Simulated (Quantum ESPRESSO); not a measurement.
# Li3GaAu2S (P4/mmm) in Quantum ESPRESSO: reference runs

Aim: a first look at Li3GaAu2S with PBE, on the cell as given.

Everything below comes from runs of Quantum ESPRESSO 7.5. Logs are shortened: lines on timing, memory, paths and dates and some standing lists are left out, and cuts for length are marked.

## 1. The crystal as given

It takes space group P4/mmm (No. 123, tetragonal). Conventional cell: a = 3.766 Å, b = 3.766 Å, c = 8.434 Å, α = 90.00°, β = 90.00°, γ = 90.00°. Li (site symmetry 4mm) is surrounded by 1 S at 2.38 Å and 4 Au at 2.67 Å. Li (site symmetry 4/mmm) has 2 Au at 2.53 Å and 4 S at 2.66 Å as nearest neighbours. Ga (site symmetry 4/mmm) is surrounded by 2 Au at 1.68 Å. S (site symmetry 4/mmm) is surrounded by 6 Li at 2.38 to 2.66 Å. Au (site symmetry 4mm) has 1 Ga at 1.68 Å as nearest neighbours.

The cell was built by a generator and needn't be a form met in nature.

## 2. Single point, PBE

The input, pw.in:

```
&CONTROL
  calculation = 'scf'
  prefix = 'pwscf'
  outdir = './tmp'
  pseudo_dir = './pseudo'
  tprnfor = .true.
  tstress = .true.
  disk_io = 'nowf'
/
&SYSTEM
  ibrav = 0
  nat = 7
  ntyp = 4
  ecutwfc = 70
  ecutrho = 560
  nbnd = 44
  occupations = 'smearing'
  smearing = 'fd'
  degauss = 0.00367493
/
&ELECTRONS
  conv_thr = 1.4d-09
  electron_maxstep = 120
  mixing_beta = 0.5
/
ATOMIC_SPECIES
Li     6.9400 li_pbe_v1.4.uspp.F.UPF
Ga    69.7230 Ga.pbe-dn-kjpaw_psl.1.0.0.UPF
S     32.0600 s_pbe_v1.4.uspp.F.UPF
Au   196.9666 Au_ONCV_PBE-1.0.oncvpsp.upf
CELL_PARAMETERS angstrom
   3.7661953000    0.0000000000    0.0000000000
   0.0000000000    3.7661953000    0.0000000000
   0.0000000000    0.0000000000    8.4338756200
ATOMIC_POSITIONS crystal
Li     0.0000000000    0.0000000000    0.2178850000
Li     0.0000000000    0.0000000000    0.7821150000
Li     0.5000000000    0.5000000000    0.5000000000
Ga     0.5000000000    0.5000000000    0.0000000000
S      0.0000000000    0.0000000000    0.5000000000
Au     0.5000000000    0.5000000000    0.8005399700
Au     0.5000000000    0.5000000000    0.1994600300
K_POINTS automatic
7 7 3 0 0 0
```

Potentials or basis: SSSP 1.3 efficiency PBE.

The run is started by

```console
$ OMP_NUM_THREADS=1 pw.x -in pw.in > pw.out
```

pw.out:

```text
This program is part of the open-source Quantum ESPRESSO suite
     for quantum simulation of materials; please cite
         "P. Giannozzi et al., J. Phys.:Condens. Matter 21 395502 (2009);
         "P. Giannozzi et al., J. Phys.:Condens. Matter 29 465901 (2017);
         "P. Giannozzi et al., J. Chem. Phys. 152 154105 (2020);
     in publications or presentations arising from this work. More details at

     file Ga.pbe-dn-kjpaw_psl.1.0.0.UPF: wavefunction(s)  4S renormalized
     Message from routine setup:
     using ibrav=0 with symmetry is DISCOURAGED, use correct ibrav instead

     G-vector sticks info
     --------------------
     sticks:   dense  smooth     PW     G-vecs:    dense   smooth      PW
     Sum        2241    1117    325               180481    63785    9721

     Using Slab Decomposition

     bravais-lattice index     =            0
     lattice parameter (alat)  =       7.1171  a.u.
     unit-cell volume          =     807.2898 (a.u.)^3
     number of atoms/cell      =            7
     number of atomic types    =            4
     number of electrons       =        66.00
     number of Kohn-Sham states=           44
     kinetic-energy cutoff     =      70.0000  Ry
     charge density cutoff     =     560.0000  Ry
     scf convergence threshold =      1.4E-09
     mixing beta               =       0.5000
     number of iterations used =            8  plain     mixing
     Exchange-correlation= PBE
                           (   1   4   3   4   0   0   0)

     celldm(1)=   7.117078  celldm(2)=   0.000000  celldm(3)=   0.000000
     celldm(4)=   0.000000  celldm(5)=   0.000000  celldm(6)=   0.000000

     crystal axes: (cart. coord. in units of alat)
               a(1) = (   1.000000   0.000000   0.000000 )
               a(2) = (   0.000000   1.000000   0.000000 )
               a(3) = (   0.000000   0.000000   2.239362 )

     reciprocal axes: (cart. coord. in units 2 pi/alat)
               b(1) = (  1.000000  0.000000  0.000000 )
               b(2) = (  0.000000  1.000000  0.000000 )
               b(3) = (  0.000000  0.000000  0.446556 )

     PseudoPot. # 1 for Li read from file:
     li_pbe_v1.4.uspp.F.UPF
     Pseudo is Ultrasoft, Zval =  3.0
     Generated by new atomic code, or converted to UPF format
     Using radial grid of  751 points,  5 beta functions with:
                l(1) =   0
                l(2) =   0
                l(3) =   0
                l(4) =   1
                l(5) =   1
     Q(r) pseudized with 10 coefficients,  rinner =    1.150   1.150   1.150

     PseudoPot. # 2 for Ga read from file:
     Ga.pbe-dn-kjpaw_psl.1.0.0.UPF
     Pseudo is Projector augmented-wave + core cor, Zval = 13.0
     Generated using "atomic" code by A. Dal Corso  v.5.1
     Shape of augmentation charge: PSQ
     Using radial grid of 1205 points,  6 beta functions with:
                l(1) =   0
                l(2) =   0
                l(3) =   1
                l(4) =   1
                l(5) =   2
                l(6) =   2
     Q(r) pseudized with 0 coefficients

     PseudoPot. # 3 for S  read from file:
     s_pbe_v1.4.uspp.F.UPF
     Pseudo is Ultrasoft + core correction, Zval =  6.0
     Generated by new atomic code, or converted to UPF format
     Using radial grid of  907 points,  6 beta functions with:
                l(1) =   0
                l(2) =   0
                l(3) =   1
                l(4) =   1
                l(5) =   2
                l(6) =   2
     Q(r) pseudized with  8 coefficients,  rinner =    1.300   1.300   1.300
                                                       1.300   1.300

     PseudoPot. # 4 for Au read from file:
     Au_ONCV_PBE-1.0.oncvpsp.upf
     Pseudo is Norm-conserving, Zval = 19.0
     Generated using ONCVPSP code by D. R. Hamann
     Using radial grid of 1278 points,  8 beta functions with:
                l(1) =   0
                l(2) =   0
                l(3) =   1
                l(4) =   1
                l(5) =   2
                l(6) =   2
                l(7) =   3
                l(8) =   3

     atomic species   valence    mass     pseudopotential
     Li                3.00     6.94000     Li( 1.00)
     Ga               13.00    69.72300     Ga( 1.00)
     S                 6.00    32.06000     S ( 1.00)
     Au               19.00   196.96660     Au( 1.00)

     16 Sym. Ops., with inversion, found

   Cartesian axes

     site n.     atom                  positions (alat units)
         1        Li     tau(   1) = (   0.0000000   0.0000000   0.4879234  )
         2        Li     tau(   2) = (   0.0000000   0.0000000   1.7514388  )
         3        Li     tau(   3) = (   0.5000000   0.5000000   1.1196811  )
         4        Ga     tau(   4) = (   0.5000000   0.5000000   0.0000000  )
         5        S      tau(   5) = (   0.0000000   0.0000000   1.1196811  )
         6        Au     tau(   6) = (   0.5000000   0.5000000   1.7926990  )
         7        Au     tau(   7) = (   0.5000000   0.5000000   0.4466633  )

     number of k points=    20  Fermi-Dirac smearing, width (Ry)=  0.0037
                       cart. coord. in units 2pi/alat
        k(    1) = (   0.0000000   0.0000000   0.0000000), wk =   0.0136054
        k(    2) = (   0.0000000   0.0000000   0.1488519), wk =   0.0272109
        k(    3) = (   0.0000000   0.1428571   0.0000000), wk =   0.0544218
        k(    4) = (   0.0000000   0.1428571   0.1488519), wk =   0.1088435
        k(    5) = (   0.0000000   0.2857143   0.0000000), wk =   0.0544218
        k(    6) = (   0.0000000   0.2857143   0.1488519), wk =   0.1088435
[... 12 lines left out ...]
        k(   19) = (   0.4285714   0.4285714   0.0000000), wk =   0.0544218
        k(   20) = (   0.4285714   0.4285714   0.1488519), wk =   0.1088435

     Dense  grid:   180481 G-vectors     FFT dimensions: (  54,  54, 125)

     Smooth grid:    63785 G-vectors     FFT dimensions: (  40,  40,  90)

     Initial potential from superposition of free atoms

     starting charge      64.6446, renormalised to      66.0000
     Starting wfcs are   48 randomized atomic wfcs

     Self-consistent Calculation

     iteration #  1     ecut=    70.00 Ry     beta= 0.50
     Davidson diagonalization with overlap
     ethr =  1.00E-02,  avg # of iterations =  5.8

     total energy              =    -891.33237381 Ry
     estimated scf accuracy    <       3.62787817 Ry

     iteration #  2     ecut=    70.00 Ry     beta= 0.50
     Davidson diagonalization with overlap
     ethr =  5.50E-03,  avg # of iterations =  5.8

     total energy              =    -890.47623138 Ry
     estimated scf accuracy    <      22.79178739 Ry

     iteration #  3     ecut=    70.00 Ry     beta= 0.50
     Davidson diagonalization with overlap
     ethr =  5.50E-03,  avg # of iterations =  3.8
[... 43 lines left out ...]
     total energy              =    -893.63388278 Ry
     estimated scf accuracy    <       0.00610882 Ry

     iteration # 10     ecut=    70.00 Ry     beta= 0.50
     Davidson diagonalization with overlap
     ethr =  9.26E-06,  avg # of iterations =  3.5

     total energy              =    -893.63417682 Ry
     estimated scf accuracy    <       0.00130421 Ry

     iteration # 11     ecut=    70.00 Ry     beta= 0.50
     Davidson diagonalization with overlap
     c_bands:  1 eigenvalues not converged
     ethr =  1.98E-06,  avg # of iterations =  8.3

     total energy              =    -893.63438257 Ry
     estimated scf accuracy    <       0.00007268 Ry

     iteration # 12     ecut=    70.00 Ry     beta= 0.50
     Davidson diagonalization with overlap
     ethr =  1.10E-07,  avg # of iterations =  6.9

     total energy              =    -893.63441861 Ry
     estimated scf accuracy    <       0.00000714 Ry

     iteration # 13     ecut=    70.00 Ry     beta= 0.50
     Davidson diagonalization with overlap
     c_bands:  1 eigenvalues not converged
     ethr =  1.08E-08,  avg # of iterations =  7.4

     total energy              =    -893.63442052 Ry
     estimated scf accuracy    <       0.00000089 Ry

     iteration # 14     ecut=    70.00 Ry     beta= 0.50
     Davidson diagonalization with overlap
     ethr =  1.35E-09,  avg # of iterations =  7.2

     total energy              =    -893.63442104 Ry
     estimated scf accuracy    <       0.00000011 Ry

     iteration # 15     ecut=    70.00 Ry     beta= 0.50
     Davidson diagonalization with overlap
     ethr =  1.73E-10,  avg # of iterations =  5.8

     total energy              =    -893.63442106 Ry
     estimated scf accuracy    <       0.00000054 Ry
[... 19 lines left out ...]
     total energy              =    -893.63442105 Ry
     estimated scf accuracy    <          3.7E-09 Ry

     iteration # 19     ecut=    70.00 Ry     beta= 0.50
     Davidson diagonalization with overlap
     ethr =  5.63E-12,  avg # of iterations =  2.7

     total energy              =    -893.63442105 Ry
     estimated scf accuracy    <          2.6E-09 Ry

     iteration # 20     ecut=    70.00 Ry     beta= 0.50
     Davidson diagonalization with overlap
     ethr =  3.98E-12,  avg # of iterations =  6.0

     End of self-consistent calculation

          k = 0.0000 0.0000 0.0000 (  8031 PWs)   bands (ev):

   -98.1855 -98.1754 -50.7053 -50.4733 -49.3465 -49.3465 -49.3381 -49.3381
   -36.9697 -36.9693 -36.8760  -9.5198  -8.7716  -8.7716  -7.3111  -7.2782
    -2.9261  -0.4530   1.9939   2.0416   2.0416   3.1327   3.3321   3.4079
     3.4285   3.9736   3.9736   3.9907   4.0214   6.8412   7.8286   7.8286
     8.3101  11.7865  11.7865  12.8728  13.6281  13.6281  14.4233  15.3676
    15.8714  16.2663  18.3395  18.3395

          k = 0.0000 0.0000 0.1489 (  7986 PWs)   bands (ev):

   -98.1855 -98.1754 -50.7052 -50.4733 -49.3465 -49.3465 -49.3381 -49.3381
   -36.9696 -36.9693 -36.8760  -9.5204  -8.7716  -8.7716  -7.3111  -7.2782
    -2.9206  -0.5139   2.0350   2.0516   2.0516   3.2047   3.4106   3.4257
     3.6290   3.9461   3.9461   3.9900   4.0220   5.7223   7.8989   7.8989
     9.7102  11.4890  11.4890  11.8821  14.1420  14.1420  14.7355  15.3672
    15.6795  16.2636  17.6234  17.6234
[... 147 lines left out ...]
   -98.1855 -98.1754 -50.7048 -50.4729 -49.3492 -49.3492 -49.3408 -49.3408
   -36.9686 -36.9682 -36.8750  -9.5128  -8.7852  -8.7852  -7.3021  -7.2599
    -2.2679   0.7310   1.6051   1.6194   2.0798   3.4347   3.4690   3.7735
     3.7854   4.3133   4.3226   5.1232   5.7506   5.9851   6.4482   7.1209
     8.5324   8.5426   9.6249  10.1323  10.1371  12.0454  13.3226  15.1649
    15.3307  16.8249  16.8533  17.4739

          k = 0.4286 0.4286 0.1489 (  7974 PWs)   bands (ev):

   -98.1855 -98.1754 -50.7048 -50.4730 -49.3492 -49.3492 -49.3408 -49.3408
   -36.9685 -36.9682 -36.8750  -9.5136  -8.7853  -8.7852  -7.3021  -7.2599
    -2.2676   0.7223   1.6256   1.6343   2.1015   3.3982   3.5034   3.6748
     3.6926   4.3103   4.3345   5.2227   5.8376   6.0238   6.7841   7.0819
     7.8996   8.1843  10.0412  10.3080  10.5961  12.0550  12.8670  14.4698
    14.8205  16.7194  17.0886  18.2439

     the Fermi energy is     9.2675 ev

!    total energy              =    -893.63442105 Ry
     estimated scf accuracy    <          6.3E-11 Ry
     smearing contrib. (-TS)   =      -0.00090652 Ry
     internal energy E=F+TS    =    -893.63351453 Ry

     The total energy is F=E-TS. E is the sum of the following terms:
     one-electron contribution =    -628.70685984 Ry
     hartree contribution      =     334.90331038 Ry
     xc contribution           =    -109.36848482 Ry
     ewald contribution        =    -375.46098529 Ry
     one-center paw contrib.   =    -115.00049496 Ry

     convergence has been achieved in  20 iterations

     Forces acting on atoms (cartesian axes, Ry/au):

     atom    1 type  1   force =     0.00000000    0.00000000    0.00949632
     atom    2 type  1   force =     0.00000000    0.00000000   -0.00949632
     atom    3 type  1   force =     0.00000000    0.00000000    0.00000000
     atom    4 type  2   force =     0.00000000    0.00000000    0.00000000
     atom    5 type  3   force =     0.00000000    0.00000000    0.00000000
     atom    6 type  4   force =     0.00000000    0.00000000   -1.65889173
     atom    7 type  4   force =     0.00000000    0.00000000    1.65889173

     Total force =     2.346066     Total SCF correction =     0.000027

     Computing stress (Cartesian axis) and pressure

          total   stress  (Ry/bohr**3)                   (kbar)     P=      662.00
   0.00000898   0.00000000   0.00000000            1.32        0.00        0.00
   0.00000000   0.00000898   0.00000000            0.00        1.32        0.00
   0.00000000   0.00000000   0.01348256            0.00        0.00     1983.35

=------------------------------------------------------------------------------=
   JOB DONE.
=------------------------------------------------------------------------------=
```

Wall time 6.1 min (1 thread of Intel Xeon Platinum 8259CL at 2.50GHz (Skylake/Cascade Lake), shared host); peak memory 0.84 GiB.

Results:

| Quantity | Value |
| --- | --- |
| Free energy | -12158.5157 eV |
| Pressure | 66.2 GPa |
| Largest force | 42.652 eV/Å |
| Band gap on the k mesh | none (metal or under the smearing width) |

Forces on the atoms (eV/Å):
```
Li    0.000   0.000   0.244
Li    0.000   0.000  -0.244
Li    0.000   0.000   0.000
Ga    0.000   0.000   0.000
S     0.000   0.000   0.000
Au    0.000   0.000 -42.652
Au    0.000   0.000  42.652
```

Levels at points of the mesh, in eV from the Fermi level:
| k point | band 30 | band 31 | band 32 | band 33 | band 34 | band 35 | band 36 | band 37 |
| --- | --- | --- | --- | --- | --- | --- | --- | --- |
| (0.00, 0.00, 0.00) | -2.43 | -1.44 | -1.44 | -0.96 | 2.52 | 2.52 | 3.61 | 4.36 |

Caveat: the pressure on the cell as given is tens of GPa; forces of over 1 eV/Å show positions far from the minimum, so gaps and moduli don't describe the material at rest. Spin-orbit coupling is left out, which matters for the levels of Au.
